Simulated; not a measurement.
CH₃FSi, SMILES C[Si]F: the interaction energy of a dimer with the counterpoise correction, run with the Python package of the program (0.2.0).

Script `ch3fsi.py`:
```python
"""Binding of a CH3FSi dimer at a trial geometry."""

import dft as az

FIRST = [
    ("C", (-0.3152, 0.3562, -0.174)),
    ("Si", (0.4456, -0.572, 1.1537)),
    ("F", (1.4083, -1.6316, 0.4644)),
    ("H", (-0.9794, 1.1549, 0.222)),
    ("H", (0.377, 0.9264, -0.8106)),
    ("H", (-0.9362, -0.2337, -0.8555)),
]
SECOND = [
    ("C", (2.5848, 2.4632, 1.3656)),
    ("Si", (2.0485, 2.3786, 3.071)),
    ("F", (0.4676, 2.5368, 3.0513)),
    ("H", (3.6838, 2.3186, 1.2814)),
    ("H", (2.1969, 1.6722, 0.7072)),
    ("H", (2.3715, 3.4097, 0.859)),
]

def energy(atoms, ghosts=()):
    molecule = az.Crystal.molecule()
    for symbol, xyz in atoms:
        molecule = molecule.atom(symbol, xyz)
    calc = (
        molecule.calculation()
        .basis(gaussian="def2-SVPD")  # the orbital basis, by name
        .correlation("MP2")  # correlation on top of the mean field
    )
    deck = calc.input()
    if ghosts:
        deck = deck.set(az.key.basis.gaussian.ghost_atoms, [{"symbol": s, "position_ang": list(xyz)} for s, xyz in ghosts])
    return az.Session.from_dict(deck).plan().execute().report["free_energy_ev"]


def main() -> None:
    # monomers in their own basis and in the basis of the dimer
    both = energy(FIRST + SECOND)
    alone = energy(FIRST) + energy(SECOND)
    ghosted = energy(FIRST, SECOND) + energy(SECOND, FIRST)
    print(f"dimer {both:.6f} eV")
    print(f"interaction, uncorrected   {(both - alone):8.3f} eV")
    print(f"interaction, counterpoise  {(both - ghosted):8.3f} eV")
    print(f"basis-set superposition    {(alone - ghosted):8.3f} eV")


if __name__ == "__main__":
    main()
```

How large is the interaction at this pose, and how much of it is basis-set superposition?

Uncorrected it is -0.107 eV, with the counterpoise correction -0.004 eV; the difference, 0.10 eV, is the superposition error.

The output:

`python ch3fsi.py` gives:
```text
dimer -23305.647432 eV
interaction, uncorrected     -0.107 eV
interaction, counterpoise    -0.004 eV
basis-set superposition       0.102 eV
```

Total energies depend on the basis set; only differences at equal settings carry meaning. The dimer is a generated trial pose of unrelaxed monomers, not a minimum, so the figure is no binding energy, and the basis set is small. Timing: 38 s on 1 thread of Arm Neoverse V1, on a shared host, peak memory 0.54 GiB.
